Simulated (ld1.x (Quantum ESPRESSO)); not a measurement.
# A PAW potential for Er, from input to tests

Aim: build the potential from the settings below, then test how well it stands in for the atom: other configurations, scattering, ghost states and the plane-wave cutoff that it needs.

The numbers are computed with ld1.x (Quantum ESPRESSO) 7.5 (LDA (PW92), scalar-relativistic, spin-unpolarised reference atom).

### 1 The atom and the settings

The settings as typed:

* element: erbium (Er, Z = 68)
* type: PAW
* frozen core: [Kr] 4d10
* valence charge: 22
* reference configuration: 4f12 5s2 5p6 5d0 6s1 6p0 (charge +1)
* partial waves: 5s (bound): rcut 1.70, rcutus 1.80 bohr; 6s (bound): rcut 1.70, rcutus 1.80 bohr; 5p (bound): rcut 1.95, rcutus 2.10 bohr; 6p (bound, empty): rcut 1.95, rcutus 2.10 bohr; 5d (bound, empty): rcut 2.30, rcutus 3.00 bohr; 5d channel at 0.75 Ry: rcut 2.30, rcutus 3.00 bohr; 4f (bound): rcut 1.05, rcutus 1.35 bohr; 4f channel at 0.8 Ry: rcut 1.05, rcutus 1.35 bohr
* local potential: all-electron potential smoothed inside 1.95 bohr (lloc = -1)
* core correction: Bessel-smoothed model core inside 0.90 bohr
* augmentation charge: PSQ, inside the norm-conserving radii

The outer shells as boxes (Hund's rule for the drawing; the calculation is spin-unpolarised):

```
[Kr] core
4d [↑↓][↑↓][↑↓][↑↓][↑↓]
4f [↑↓][↑↓][↑↓][↑↓][↑↓][↑ ][↑ ]
5s [↑↓]
5p [↑↓][↑↓][↑↓]
5d [  ][  ][  ][  ][  ]
6s [↑ ]
6p [  ][  ][  ]
```

The nodes and maxima of the atom's own shells, from an earlier all-electron run, set the scale for the radii.

All-electron outer shells of the reference configuration (LDA (PW92), scalar-relativistic, ld1.x):

```tsv
shell	level (eV)	outermost node (bohr)	outermost maximum (bohr)
4p	-320.58	0.27	0.49
4d	-171.85	0.25	0.51
5s	-58.76	0.60	1.11
5p	-33.25	0.65	1.28
4f	-10.02	–	0.51
6s	-9.33	1.51	3.14
5d	-6.94	0.73	2.00
6p	-5.62	1.84	4.08
```

### 2 The generation run

Contents of Er.in:

```
 &input
   title='Er', zed=68., rel=1, dft='PW', iswitch=3,
   config='[Xe] 4f12 5d0 6s1 6p0',
   nld=4, rlderiv=3.25, eminld=-6.0, emaxld=5.0, deld=0.02
 /
 &inputp
   pseudotype=3, lpaw=.true., tm=.true., lloc=-1, rcloc=1.95,
   nlcc=.true., new_core_ps=.true., rcore=0.90,
   which_augfun='PSQ', rmatch_augfun_nc=.true.,
   file_pseudopw='Er.UPF', file_wfcaegen='ae.wfc', file_wfcncgen='nc.wfc', file_beta='beta', file_chi='chi', file_wfcusgen='us.wfc'
 /
8
5S  1  0   2.00   0.00  1.70  1.80  0.0
6S  2  0   1.00   0.00  1.70  1.80  0.0
5P  2  1   6.00   0.00  1.95  2.10  0.0
6P  3  1   0.00   0.00  1.95  2.10  0.0
5D  3  2   0.00   0.00  2.30  3.00  0.0
5D  3  2   0.00   0.75  2.30  3.00  0.0
4F  4  3  12.00   0.00  1.05  1.35  0.0
4F  4  3   0.00   0.80  1.05  1.35  0.0
 &test
   configts(1)='4f12 5s2 5p6 5d0 6s1 6p0'
 /
```

On the command line:

```
$ ld1.x < Er.in > Er.out
```

The output, Er.out (without the banner and most projector matrices):

```text
     Program LD1 v.7.5
     --------------------------- All-electron run ----------------------------

     Er
     scalar relativistic calculation

     atomic number is 68.00
     dft =PW   lsd =0 sic =0 latt =0  beta=0.20 tr2=1.0E-14
     Exchange-correlation= PW
                           (   1   4   0   0   0   0   0)
     mesh =1267 r(mesh) = 100.03222 a.u. xmin = -7.00 dx = 0.01250
     1 Ry =  13.60569312 eV, c = 137.03599908

     n l     nl                  e(Ry)          e(Ha)          e(eV)
     1 0     1S 1( 2.00)     -4213.8351     -2106.9176    -57332.1478
     2 0     2S 1( 2.00)      -708.3955      -354.1978     -9638.2120
     2 1     2P 1( 6.00)      -626.8436      -313.4218     -8528.6417
     3 0     3S 1( 2.00)      -159.0604       -79.5302     -2164.1264
     3 1     3P 1( 6.00)      -134.2562       -67.1281     -1826.6492
     4 0     4S 1( 2.00)       -31.7232       -15.8616      -431.6162
     4 1     4P 1( 6.00)       -23.5619       -11.7810      -320.5766
     3 2     3D 1(10.00)      -103.1541       -51.5770     -1403.4826
     5 0     5S 1( 2.00)        -4.3191        -2.1596       -58.7647
     5 1     5P 1( 6.00)        -2.4437        -1.2218       -33.2480
     4 2     4D 1(10.00)       -12.6311        -6.3155      -171.8546
     4 3     4F 1(12.00)        -0.7368        -0.3684       -10.0248
     5 2     5D 1( 0.00)        -0.5102        -0.2551        -6.9420
     6 0     6S 1( 1.00)        -0.6858        -0.3429        -9.3313
     6 1     6P 1( 0.00)        -0.4130        -0.2065        -5.6194

     final scf error:  3.3E-15 reached in  36 iterations

     Etot =  -26155.733148 Ry,  -13077.866574 Ha, -355866.878624 eV

     Ekin =   28354.036806 Ry,   14177.018403 Ha,  385776.323586 eV
     Encl =  -64178.529773 Ry,  -32089.264887 Ha, -873193.381181 eV
     Eh   =   10207.176855 Ry,    5103.588428 Ha,  138875.715944 eV
     Exc  =    -538.417037 Ry,    -269.208518 Ha,   -7325.536972 eV

     normalization and overlap integrals

     s(1S/1S) =  1.000000  <r> =   0.0204  <r2> =    0.0006  r(max) =   0.0128
     s(2S/2S) =  1.000000  <r> =   0.0865  <r2> =    0.0088  r(max) =   0.0728
     s(2P/2P) =  1.000000  <r> =   0.0767  <r2> =    0.0072  r(max) =   0.0596
     s(3S/3S) =  1.000000  <r> =   0.2256  <r2> =    0.0581  r(max) =   0.2081
     s(3P/3P) =  1.000000  <r> =   0.2247  <r2> =    0.0585  r(max) =   0.2030
     s(4S/4S) =  1.000000  <r> =   0.5084  <r2> =    0.2919  r(max) =   0.4750
     s(4P/4P) =  1.000000  <r> =   0.5394  <r2> =    0.3312  r(max) =   0.4931
     s(3D/3D) =  1.000000  <r> =   0.2039  <r2> =    0.0488  r(max) =   0.1662
     s(5S/5S) =  1.000000  <r> =   1.2522  <r2> =    1.7683  r(max) =   1.1113
     s(5P/5P) =  1.000000  <r> =   1.4944  <r2> =    2.5489  r(max) =   1.2751
     s(4D/4D) =  1.000000  <r> =   0.5841  <r2> =    0.3964  r(max) =   0.5120
     s(4F/4F) =  1.000000  <r> =   0.8265  <r2> =    0.9471  r(max) =   0.5056
     s(5D/5D) =  1.000000  <r> =   2.7703  <r2> =    9.3065  r(max) =   1.9997
     s(6S/6S) =  1.000000  <r> =   3.5822  <r2> =   14.4480  r(max) =   3.1361
     s(6P/6P) =  1.000000  <r> =   4.6542  <r2> =   24.4037  r(max) =   4.0775

     ------------------------ End of All-electron run ------------------------

     --------------------- Generating PAW atomic setup --------------------

      Generating local potential from pseudized AE potential:
      Matching radius rcloc =   1.9500

      Local pseudo, rcloc= 1.926 Estimated cut-off energy=     6.52 Ry

      Computing core charge for nlcc:

       r > 0.91 : true rho core
      Core charge pseudized with two Bessel functions
      Integrated core pseudo-charge :  19.49
      Wfc-us  5S rcutus= 1.787  Estimated cut-off energy=    16.66 Ry
      Wfc-us  6S rcutus= 1.787  Estimated cut-off energy=    32.12 Ry
      Wfc-us  5P rcutus= 2.076  Estimated cut-off energy=    19.29 Ry
      Wfc-us  6P rcutus= 2.076  Estimated cut-off energy=    33.72 Ry
      Wfc-us  5D rcutus= 3.021  Estimated cut-off energy=    12.55 Ry
      Wfc-us  5D rcutus= 3.021  Estimated cut-off energy=    22.74 Ry
      Wfc-us  4F rcutus= 1.357  Estimated cut-off energy=    86.41 Ry
      Wfc-us  4F rcutus= 1.357  Estimated cut-off energy=   139.05 Ry

     Required augmentation: PSQ   radius:    3.000000

     Q pseudized with Bessel functions
     Expected ecutrho=     509.8535 due to l1=  3   l2=  3

     Estimated PAW energy = -869.148927 Ryd

     The PAW screened D coefficients
     6.46309     2.35410     0.00000     0.00000     0.00000     0.00000
     0.00000     0.00000
     2.35410     0.83616     0.00000     0.00000     0.00000     0.00000
     0.00000     0.00000
     0.00000     0.00000     0.57626     0.38694     0.00000     0.00000
     0.00000     0.00000
     0.00000     0.00000     0.38694     0.13157     0.00000     0.00000
     0.00000     0.00000
     0.00000     0.00000     0.00000     0.00000    -0.09796     0.15753
     0.00000     0.00000
     0.00000     0.00000     0.00000     0.00000     0.15753    -0.06854
     0.00000     0.00000
     0.00000     0.00000     0.00000     0.00000     0.00000     0.00000
    -3.50291    -2.50651
     0.00000     0.00000     0.00000     0.00000     0.00000     0.00000
    -2.50651    -3.08306

     The PAW descreened D coefficients (US)
    -0.57735    -0.50040     0.00000     0.00000     0.00000     0.00000
     0.00000     0.00000
    -0.50040    -0.13911     0.00000     0.00000     0.00000     0.00000
     0.00000     0.00000
     0.00000     0.00000     0.22576    -0.94910     0.00000     0.00000
     0.00000     0.00000
     0.00000     0.00000    -0.94910    -0.29911     0.00000     0.00000
     0.00000     0.00000
     0.00000     0.00000     0.00000     0.00000     0.12560     0.98284
     0.00000     0.00000
     0.00000     0.00000     0.00000     0.00000     0.98284     0.28847
     0.00000     0.00000
     0.00000     0.00000     0.00000     0.00000     0.00000     0.00000
     3.45074     1.47576
     0.00000     0.00000     0.00000     0.00000     0.00000     0.00000
     1.47576    -1.06477

     ------------------- End of pseudopotential generation -------------------

     [... the all-electron block is printed once more ...]


     Computing logarithmic derivative in   3.23575
     Computing logarithmic derivative in   3.23575
     Computing the partial wave expansion
     R is outside the sphere for l=    0 j= 0.00
     R is outside the sphere for l=    0 j= 0.00
     R is outside the sphere for l=    1 j= 0.00
     R is outside the sphere for l=    1 j= 0.00
     R is outside the sphere for l=    2 j= 0.00
     R is outside the sphere for l=    2 j= 0.00
     R is outside the sphere for l=    3 j= 0.00
     R is outside the sphere for l=    3 j= 0.00

     ---------------------- Testing the pseudopotential ----------------------

     Er
     scalar relativistic calculation

     atomic number is 68.00   valence charge is 22.00
     dft = SLA  PW   NOGX NOGC   lsd =0 sic =0 latt =0  beta=0.20 tr2=1.0E-14
     mesh =1267 r(mesh) = 100.03222 xmin = -7.00 dx = 0.01250

     n l     nl             e AE (Ry)        e PS (Ry)    De AE-PS (Ry)
     4 3     4F   1(12.00)       -0.73681       -0.73672       -0.00009
     1 0     5S   1( 2.00)       -4.31912       -4.31905       -0.00008
     2 1     5P   1( 6.00)       -2.44368       -2.44362       -0.00006
     3 2     5D   1( 0.00)       -0.51023       -0.51021       -0.00001
     2 0     6S   1( 1.00)       -0.68584       -0.68582       -0.00002
     3 1     6P   1( 0.00)       -0.41302       -0.41301       -0.00000

     eps = 2.2E-16  iter = 13

     Etot =  -26155.733148 Ry,  -13077.866574 Ha, -355866.878624 eV
     Etotps =  -869.148931 Ry,    -434.574465 Ha,  -11825.373633 eV

     Ekin =     718.058911 Ry,     359.029456 Ha,    9769.689192 eV
     Encl =   -1411.920521 Ry,    -705.960261 Ha,  -19210.157329 eV
     Ehrt =     363.129864 Ry,     181.564932 Ha,    4940.633498 eV
     Ecxc =    -538.417185 Ry,    -269.208593 Ha,   -7325.538993 eV
     (Ecc =     -64.288818 Ry,     -32.144409 Ha,    -874.693927 eV)

     ---------------------- End of pseudopotential test ----------------------
```

Wall time 2.6 s (1 thread of Neoverse-V1, shared host). (Generation and the later configuration tests together.)

Partial waves on a coarse radial grid (AE all-electron, PS pseudo):

```tsv
r (bohr)	6p AE	6p PS	6s AE	6s PS
0.150	-0.0892	-0.0197	-0.1136	-0.1580
0.300	0.0602	-0.0738	0.0902	-0.2952
0.450	0.1324	-0.1487	0.1584	-0.3948
0.600	0.0329	-0.2260	-0.0155	-0.4468
0.750	-0.0985	-0.2877	-0.1923	-0.4493
0.900	-0.1925	-0.3210	-0.2802	-0.4076
1.050	-0.2353	-0.3204	-0.2794	-0.3314
1.200	-0.2346	-0.2885	-0.2167	-0.2323
1.350	-0.2024	-0.2331	-0.1190	-0.1211
1.500	-0.1500	-0.1643	-0.0067	-0.0061
1.650	-0.0860	-0.0907	0.1066	0.1068
1.800	-0.0167	-0.0174	0.2128	0.2128
1.950	0.0535	0.0535	0.3073	0.3073
2.100	0.1217	0.1217	0.3881	0.3881
2.250	0.1860	0.1860	0.4547	0.4547
2.400	0.2452	0.2452	0.5076	0.5076
2.550	0.2987	0.2987	0.5477	0.5477
2.700	0.3462	0.3462	0.5763	0.5763
2.850	0.3875	0.3875	0.5947	0.5947
3.000	0.4229	0.4229	0.6044	0.6044
3.150	0.4526	0.4526	0.6065	0.6065
3.300	0.4768	0.4768	0.6022	0.6022
3.450	0.4958	0.4958	0.5926	0.5926
3.600	0.5101	0.5101	0.5788	0.5788
3.750	0.5199	0.5199	0.5614	0.5614
3.900	0.5258	0.5258	0.5413	0.5413
```

### 3 Transferability test

Contents of Er.test.in:

```
 &input
   title='Er', zed=68., rel=1, dft='PW', iswitch=2,
   config='[Xe] 4f12 5d0 6s1 6p0'
 /
 &test
   file_pseudo='Er.UPF', nconf=10,
   configts(1)='4f12 5s2 5p6 5d0 6s1 6p0',
   configts(2)='4f12 5s2 5p6 5d0 6s2 6p0',
   configts(3)='4f12 5s2 5p6 5d0 6s0 6p0',
   configts(4)='4f11 5s2 5p6 5d0 6s0 6p0',
   configts(5)='4f12 5s2 5p6 5d1 6s1 6p0',
   configts(6)='4f10 5s2 5p6 5d0 6s0 6p0',
   configts(7)='4f11 5s2 5p6 5d0 6s2 6p0',
   configts(8)='4f12 5s2 5p6 5d0.5 6s1.5 6p0',
   configts(9)='4f12 5s2 5p6 5d0 6s1 6p0', lsdts(9)=1,
   configts(10)='4f12 5s2 5p6 5d0 6s2 6p0', lsdts(10)=1
 /
```

On the command line:

```
$ ld1.x < Er.test.in > Er.test.out
```

Er.test.out, the pseudopotential blocks, each with the warnings that came before it:

```text
     ---------------------- Testing the pseudopotential ----------------------

     Er
     scalar relativistic calculation

     atomic number is 68.00   valence charge is 22.00
     dft =SLA  PW   NOGX NOGC   lsd =0 sic =0 latt =0  beta=0.20 tr2=1.0E-14
     mesh =1267 r(mesh) = 100.03222 xmin = -7.00 dx = 0.01250

     n l     nl             e AE (Ry)        e PS (Ry)    De AE-PS (Ry)
     4 3     4F   1(12.00)       -0.73681       -0.73672       -0.00009
     1 0     5S   1( 2.00)       -4.31912       -4.31905       -0.00008
     2 1     5P   1( 6.00)       -2.44368       -2.44362       -0.00006
     3 2     5D   1( 0.00)       -0.51023       -0.51021       -0.00001
     2 0     6S   1( 1.00)       -0.68584       -0.68582       -0.00002
     3 1     6P   1( 0.00)       -0.41302       -0.41301       -0.00000

     eps = 2.0E-16  iter = 13

     Etot =  -26155.733148 Ry,  -13077.866574 Ha, -355866.878623 eV
     Etotps =  -869.148931 Ry,    -434.574465 Ha,  -11825.373632 eV

     Ekin =     718.058911 Ry,     359.029456 Ha,    9769.689193 eV
     Encl =   -1411.920522 Ry,    -705.960261 Ha,  -19210.157330 eV
     Ehrt =     363.129864 Ry,     181.564932 Ha,    4940.633498 eV
     Ecxc =    -538.417185 Ry,    -269.208593 Ha,   -7325.538993 eV
     (Ecc =     -64.288818 Ry,     -32.144409 Ha,    -874.693927 eV)

     ---------------------- End of pseudopotential test ----------------------

     ---------------------- Testing the pseudopotential ----------------------

     Er
     [...]
     n l     nl             e AE (Ry)        e PS (Ry)    De AE-PS (Ry)
     4 3     4F   1(12.00)       -0.24675       -0.24624       -0.00051
     1 0     5S   1( 2.00)       -3.82367       -3.82286       -0.00081
     2 1     5P   1( 6.00)       -1.94984       -1.94920       -0.00064
     3 2     5D   1( 0.00)       -0.07925       -0.08012        0.00086
     2 0     6S   1( 2.00)       -0.29294       -0.29285       -0.00009
     3 1     6P   1( 0.00)       -0.08688       -0.08690        0.00002

     eps = 7.0E-15  iter = 21

     Etot =  -26156.218164 Ry,  -13078.109082 Ha, -355873.477592 eV
     Etotps =  -869.634061 Ry,    -434.817031 Ha,  -11831.974169 eV
     dEtot_ae =      -0.485015 Ry
     dEtot_ps =      -0.485131 Ry,   Delta E=       0.000115 Ry

     [...]
     ---------------------- End of pseudopotential test ----------------------

     ---------------------- Testing the pseudopotential ----------------------

     Er
     [...]
     n l     nl             e AE (Ry)        e PS (Ry)    De AE-PS (Ry)
     4 3     4F   1(12.00)       -1.30493       -1.30471       -0.00022
     1 0     5S   1( 2.00)       -4.89487       -4.89518        0.00031
     2 1     5P   1( 6.00)       -3.01511       -3.01533        0.00022
     3 2     5D   1( 0.00)       -1.00410       -1.00561        0.00151
     2 0     6S   1( 0.00)       -1.09403       -1.09390       -0.00013
     3 1     6P   1( 0.00)       -0.74535       -0.74540        0.00005

     eps = 9.5E-15  iter = 16

     Etot =  -26154.839323 Ry,  -13077.419661 Ha, -355854.717506 eV
     Etotps =  -868.254719 Ry,    -434.127360 Ha,  -11813.207261 eV
     dEtot_ae =       0.893826 Ry
     dEtot_ps =       0.894212 Ry,   Delta E=      -0.000386 Ry

     [...]
     ---------------------- End of pseudopotential test ----------------------

     Warning: n=4, l=3 expected 0 nodes, found 1
     ---------------------- Testing the pseudopotential ----------------------

     Er
     [...]
     n l     nl             e AE (Ry)        e PS (Ry)    De AE-PS (Ry)
     4 3     4F   1(11.00)       -2.63071       -2.67255        0.04184  !
     1 0     5S   1( 2.00)       -6.04778       -6.04756       -0.00021
     2 1     5P   1( 6.00)       -4.08984       -4.08687       -0.00297
     3 2     5D   1( 0.00)       -1.85230       -1.88567        0.03336  !
     2 0     6S   1( 0.00)       -1.73864       -1.72756       -0.01109  !
     3 1     6P   1( 0.00)       -1.29035       -1.28985       -0.00049

     eps = 3.7E-15  iter = 31

     Etot =  -26152.887813 Ry,  -13076.443907 Ha, -355828.165869 eV
     Etotps =  -866.290311 Ry,    -433.145156 Ha,  -11786.480127 eV
     dEtot_ae =       2.845335 Ry
     dEtot_ps =       2.858620 Ry,   Delta E=      -0.013285 Ry

     [...]
     ---------------------- End of pseudopotential test ----------------------
```


Energies count from the reference configuration 4f12 5s2 5p6 5d0 6s1 6p0; the error is all-electron less pseudo. A star marks tests that logged a warning.

```tsv
valence configuration	charge	ΔE all-electron (eV)	error AE − PS (meV)
4f12 5s2 5p6 5d0 6s2 6p0	0	-6.599	+1.6
4f12 5s2 5p6 5d0 6s0 6p0	+2	12.161	-5.3
4f11 5s2 5p6 5d0 6s0 6p0 *	+3	38.713	-181
```

### 4 Scattering by logarithmic derivatives

Taken from the files of the generation run. The phase is arctan(r·u′/u) with u = r·R, unwrapped, with energies in Ry. A pole is an energy at which the radial function vanishes at the test radius. The pseudo phase is shifted by a multiple of π to meet the all-electron one at the reference energy. Levels narrower than the energy grid can be missing from the poles. Left out: s, p, d, where the overlap operator is not positive , so their phases aren't trusted. The last column is the largest difference on the grid between −1 and +1 Ry.

| channel | radius (bohr) | reference (Ry) | poles AE | poles PS | window around the reference with phases within 0.05 rad (Ry) | largest difference near zero (rad) |
| --- | --- | --- | --- | --- | --- | --- |
| f | 3.24 | -0.74 | -0.72, 2.43 | -0.72, 2.44 | below 4.4 | 0.000 |

Phases (rad) along the scan:

```tsv
E (Ry)	f AE	f PS
-6.00	1.446	1.446
-5.48	1.441	1.441
-4.96	1.434	1.434
-4.44	1.427	1.427
-3.92	1.418	1.418
-3.40	1.407	1.407
-2.88	1.394	1.394
-2.36	1.377	1.377
-1.84	1.354	1.354
-1.32	1.318	1.318
-0.80	1.162	1.162
-0.28	-1.926	-1.926
0.24	-2.129	-2.129
0.76	-2.925	-2.925
1.28	-4.236	-4.235
1.80	-4.565	-4.564
2.32	-4.692	-4.692
2.84	-4.777	-4.777
3.36	-4.869	-4.867
3.88	-5.035	-5.030
4.40	-5.780	-5.728
4.92	-7.367	-7.341
```

### 5 Plane-wave convergence, by spherical Bessel functions

A separate test, outside the generator: the pseudo-atom's Hamiltonian at the reference potential is diagonalised in spherical Bessel functions j_l(qr) that vanish at 20 bohr, with q² up to the cutoff.

No cutoffs are read. The overlap operator is not positive in s, p, d (lowest eigenvalue -2.298), so the test is not defined there. The ghost test is not conclusive.

### 6 Outcome

| quantity | value |
| --- | --- |
| cutoffs | not determined |
| bound ghosts | not determined |
| largest test error (AE − PS) | -181 meV, for 4f11 5s2 5p6 5d0 6s0 6p0 (this test logged a warning) (6 tests unsolved) |
| largest phase difference near zero energy, channels read | 0.000 rad |
| lowest eigenvalue of the overlap (Bessel basis) | -2.298 (d) |
| density cutoff estimated by the generator | 510 Ry |

The overlap operator is not positive definite in s, p, d, so a plane-wave run would break down once the basis is large enough. By total energies transferability is poor: the largest error is 181 meV on 38.7 eV, for 4f11 5s2 5p6 5d0 6s0 6p0. The test run broke off, so later configurations gave nothing; the verdict rests on few tests. No cutoffs are read. Ghosts could not be judged. Near zero energy the phases of the channels with partial waves that could be evaluated agree within 0.001 rad.
